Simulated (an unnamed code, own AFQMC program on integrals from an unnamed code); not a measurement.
# The germanium atom (triplet): AFQMC on the coupled-cluster ladder, aug-cc-pVDZ, part 2 of 2

unnamed code, Gaussian basis, and an in-house AFQMC program on its integrals; all values are calculated; aug-cc-pVDZ, frozen cores. The steps go on from the part before.

### Step 13. Phaseless AFQMC, CISD trial on UHF

It reads the integrals that the CCSD(T) run on this determinant wrote.

Command:

```sh
> afqmc ham --method phaseless --trial cisd --walkers 4000 --populations 20 --least-time 60 --time-step 0.005 --steps-per-block 50 --equilibration-blocks 28 --max-blocks 4000 --target-error 7e-05 --factor-cut 1e-05 --start spin_pure --seed 2407 --release-times 0.24,0.5,1,1.5 --release-step 0.02 --release-every 3 --taylor-order 6
```

The program printed:

```text
orbitals 22  electrons 3 1  factors 127 of 243
reference energy -2075.29275773 Eh
CCSD correlation -0.05785739 Eh in 9 cycles, weight of the determinant in the CISD state 0.9435
energy of the start -2075.350572 Eh
 block  time / (1/Eh)  mean weight  energy / Eh
     1     0.250  1.0001  -2075.350586
     2     0.500  1.0000  -2075.350714
     3     0.750  1.0000  -2075.350868
     4     1.000  1.0000  -2075.351003
     5     1.250  1.0001  -2075.351124
     6     1.500  0.9999  -2075.351269
     7     1.750  1.0000  -2075.351391
     8     2.000  0.9999  -2075.351522
     9     2.250  1.0001  -2075.351527
    10     2.500  1.0000  -2075.351669
    11     2.750  1.0000  -2075.351728
    12     3.000  0.9999  -2075.351816
    13     3.250  1.0000  -2075.351839
    14     3.500  1.0000  -2075.351794
    15     3.750  0.9999  -2075.351789
    16     4.000  1.0000  -2075.351739
    17     4.250  1.0000  -2075.351780
    18     4.500  1.0000  -2075.351770
    19     4.750  1.0000  -2075.351846
    20     5.000  0.9999  -2075.351866
    21     5.250  0.9999  -2075.351873
    22     5.500  0.9999  -2075.351902
    23     5.750  1.0000  -2075.351943
    24     6.000  1.0000  -2075.351976
    25     6.250  1.0000  -2075.351880
    26     6.500  1.0000  -2075.351925
    27     6.750  1.0000  -2075.352003
    28     7.000  1.0000  -2075.351927
    29     7.250  1.0001  -2075.351919
    30     7.500  1.0000  -2075.351869
    31     7.750  1.0001  -2075.351903
    32     8.000  1.0001  -2075.351864
    33     8.250  1.0001  -2075.351880
    34     8.500  0.9999  -2075.351943
    35     8.750  1.0000  -2075.351884
    36     9.000  1.0000  -2075.351810
    37     9.250  1.0000  -2075.351793
    38     9.500  1.0000  -2075.351902
    39     9.750  1.0001  -2075.351832
    40    10.000  1.0000  -2075.351820
    41    10.250  1.0001  -2075.351758
    42    10.500  0.9998  -2075.351720
    43    10.750  1.0000  -2075.351790
    44    11.000  0.9999  -2075.351833
    45    11.250  0.9998  -2075.351821
    46    11.500  1.0000  -2075.351859
    47    11.750  1.0000  -2075.351938
    48    12.000  0.9998  -2075.351865
    49    12.250  0.9998  -2075.351894
    50    12.500  0.9998  -2075.351944
    51    12.750  1.0000  -2075.351901
    52    13.000  1.0001  -2075.351746
    53    13.250  1.0001  -2075.351819
    54    13.500  1.0000  -2075.352002
    55    13.750  0.9997  -2075.351892
    56    14.000  1.0000  -2075.351939
    57    14.250  1.0001  -2075.351889
    58    14.500  1.0001  -2075.351913
    59    14.750  1.0000  -2075.351897
    60    15.000  1.0001  -2075.351827
    61    15.250  1.0000  -2075.351841
    62    15.500  1.0000  -2075.351850
    63    15.750  1.0000  -2075.351752
    64    16.000  1.0001  -2075.351777
    65    16.250  1.0001  -2075.351805
    66    16.500  1.0000  -2075.351729
    67    16.750  1.0002  -2075.351778
    68    17.000  1.0000  -2075.351946
    69    17.250  1.0000  -2075.351867
    70    17.500  1.0001  -2075.351738
    71    17.750  0.9999  -2075.351745
    72    18.000  1.0000  -2075.351804
    73    18.250  1.0001  -2075.351831
    74    18.500  1.0000  -2075.351762
    75    18.750  1.0001  -2075.351658
    76    19.000  1.0000  -2075.351661
    77    19.250  1.0001  -2075.351744
    78    19.500  1.0000  -2075.351773
error from the spread of 20 populations
released: time / (1/Eh)  energy / Eh  error  mean overlap
  0.24  -2075.351851  0.000016  0.9998
  0.50  -2075.351871  0.000012  0.9994
  1.00  -2075.351898  0.000017  1.0000
  1.50  -2075.351909  0.000034  1.0024
energy -2075.351834 +/- 0.000022 Eh
```

Hardware: 1 × NVIDIA H100 80GB HBM3 with 2 threads of AMD EPYC 7R13 (Zen 3), shared host.

Energy -56473.2004 ± 0.0006 eV. Caveats: constraint bias not in the error.

### Step 14. Phaseless AFQMC, single-determinant trial on UHF

It reads the integrals that the CCSD(T) run on this determinant wrote.

Command:

```sh
> afqmc ham --method phaseless --trial hf --walkers 4000 --populations 20 --least-time 40 --time-step 0.005 --steps-per-block 20 --equilibration-blocks 112 --max-blocks 4000 --target-error 0.00036 --factor-cut 1e-05 --start spin_pure --seed 7001 --taylor-order 6
```

The program printed:

```text
orbitals 22  electrons 3 1  factors 127 of 243
reference energy -2075.29275773 Eh
CCSD correlation -0.05785739 Eh in 9 cycles, weight of the determinant in the CISD state 0.9435
energy of the start -2075.292832 Eh
 block  time / (1/Eh)  mean weight  energy / Eh
     1     0.100  1.0002  -2075.299025
     2     0.200  1.0002  -2075.304380
     3     0.300  1.0003  -2075.309157
     4     0.400  1.0003  -2075.313491
     5     0.500  1.0002  -2075.317042
     6     0.600  1.0001  -2075.320481
     7     0.700  1.0002  -2075.323615
     8     0.800  1.0002  -2075.326784
     9     0.900  1.0001  -2075.328873
    10     1.000  1.0002  -2075.330896
    11     1.100  1.0001  -2075.333198
    16     1.600  1.0000  -2075.340620
    21     2.100  1.0001  -2075.344325
    26     2.600  1.0000  -2075.347183
    31     3.100  1.0000  -2075.349071
    36     3.600  0.9999  -2075.350010
    41     4.100  1.0000  -2075.350016
    46     4.600  0.9999  -2075.349663
    51     5.100  1.0000  -2075.350064
    56     5.600  0.9999  -2075.350469
    61     6.100  1.0001  -2075.351060
    66     6.600  1.0000  -2075.349379
    71     7.100  1.0000  -2075.349930
    76     7.600  0.9999  -2075.350955
    81     8.100  1.0001  -2075.350965
    86     8.600  1.0000  -2075.352956
    91     9.100  0.9997  -2075.352397
    96     9.600  1.0001  -2075.352304
   101    10.100  1.0000  -2075.351731
   106    10.600  1.0001  -2075.350678
   111    11.100  0.9999  -2075.349919
   116    11.600  0.9999  -2075.349886
   121    12.100  1.0001  -2075.350562
   126    12.600  0.9999  -2075.349370
   131    13.100  1.0000  -2075.350018
   136    13.600  1.0000  -2075.349009
   141    14.100  1.0002  -2075.349704
   146    14.600  1.0001  -2075.348367
   151    15.100  1.0001  -2075.349475
   156    15.600  1.0001  -2075.349792
   161    16.100  1.0000  -2075.349074
   166    16.600  1.0000  -2075.349572
   171    17.100  1.0000  -2075.350528
   176    17.600  1.0000  -2075.350246
   181    18.100  1.0001  -2075.350425
   186    18.600  0.9999  -2075.349189
   191    19.100  1.0001  -2075.348505
   196    19.600  1.0000  -2075.348794
   201    20.100  0.9999  -2075.350655
error from the spread of 20 populations
energy -2075.349649 +/- 0.000357 Eh
```

Energy -56473.1409 ± 0.0097 eV. Caveats: constraint bias not in the error.

### Step 15. Free-projection AFQMC, CISD trial on UHF

It reads the integrals that the CCSD(T) run on this determinant wrote.

Command:

```sh
> afqmc ham --method free --trial cisd --walkers 4000 --time-step 0.03 --max-blocks 4000 --target-error 0.00014 --factor-cut 1e-05 --seed 1507 --times 0,0.3,0.6,1.2,1.8,2.4,3.6,4.8,6 --taylor-order 8
```

The program printed:

```text
orbitals 22  electrons 3 1  factors 127 of 243
reference energy -2075.29275773 Eh
CCSD correlation -0.05785739 Eh in 9 cycles, weight of the determinant in the CISD state 0.9435
repeat  energy at the last time / Eh  error
    10  -2075.351927  0.000010
    20  -2075.351943  0.000008
    30  -2075.351935  0.000009
time / (1/Eh)  energy / Eh  error  mean overlap
  0.00  -2075.350615  0.000001  1.0600
  0.30  -2075.351159  0.000003  1.0599
  0.60  -2075.351468  0.000005  1.0599
  1.20  -2075.351754  0.000005  1.0610
  1.80  -2075.351863  0.000006  1.0602
  2.40  -2075.351909  0.000007  1.0598
  3.60  -2075.351883  0.000046  1.0612
  4.80  -2075.351890  0.000039  1.0635
  6.00  -2075.351934  0.000009  1.0644
energy -2075.351934 +/- 0.000009 Eh
```

Energy -56473.2031 ± 0.0002 eV. The run doesn't count as converged. Caveats: remainder of the start not in the error; phase noise grows fast.

### Step 16. All levels side by side

The full CI on restricted orbitals is not used as the yardstick for these unrestricted rows.

On the UHF determinant, counted from CCSDT(Q) (a yardstick, not exact):

```
                                                              level  energy (eV)  from CCSDT(Q) (meV)  statistical error (meV)
                                                                 HF  -56471.5928              +1610.1                               
                                                                MP2  -56472.7190               +483.9                               
                                                               CCSD  -56473.1672                +35.7                               
                                                            CCSD(T)  -56473.1929                +10.0                               
                                                           CCSDT(Q)  -56473.2029                  0.0                               
              Phaseless AFQMC, CISD trial, step 0.005, 4000 walkers  -56473.2004                 +2.5                      0.6
Phaseless AFQMC, single-determinant trial, step 0.005, 4000 walkers  -56473.1409                +62.0                      9.7
```

The functionals' totals stand on their own zeros and serve differences with other points: PBE -56506.474 eV; r2SCAN -56514.632 eV; PBE0 -56507.940 eV; B3LYP -56516.372 eV; wB97M-V -56512.087 eV; B2PLYP -56503.856 eV.

### Step 17. Outcome

The summary covers parts 1 to 2.

```
                                                      quantity            value
                                  CCSD(T) on UHF from CCSDT(Q)        +10.0 meV
              Phaseless AFQMC, CISD trial on UHF from CCSDT(Q)   +2.5 ± 0.6 meV
Phaseless AFQMC, single-determinant trial on UHF from CCSDT(Q)  +62.0 ± 9.7 meV
```

On UHF the phaseless walk with the CISD trial lies +2.5 meV from CCSDT(Q), 4 times its error bar. A single-determinant trial moves the result by +59.5 meV. Error bars are statistical and leave out the constraint, the time step and what remains of the start.
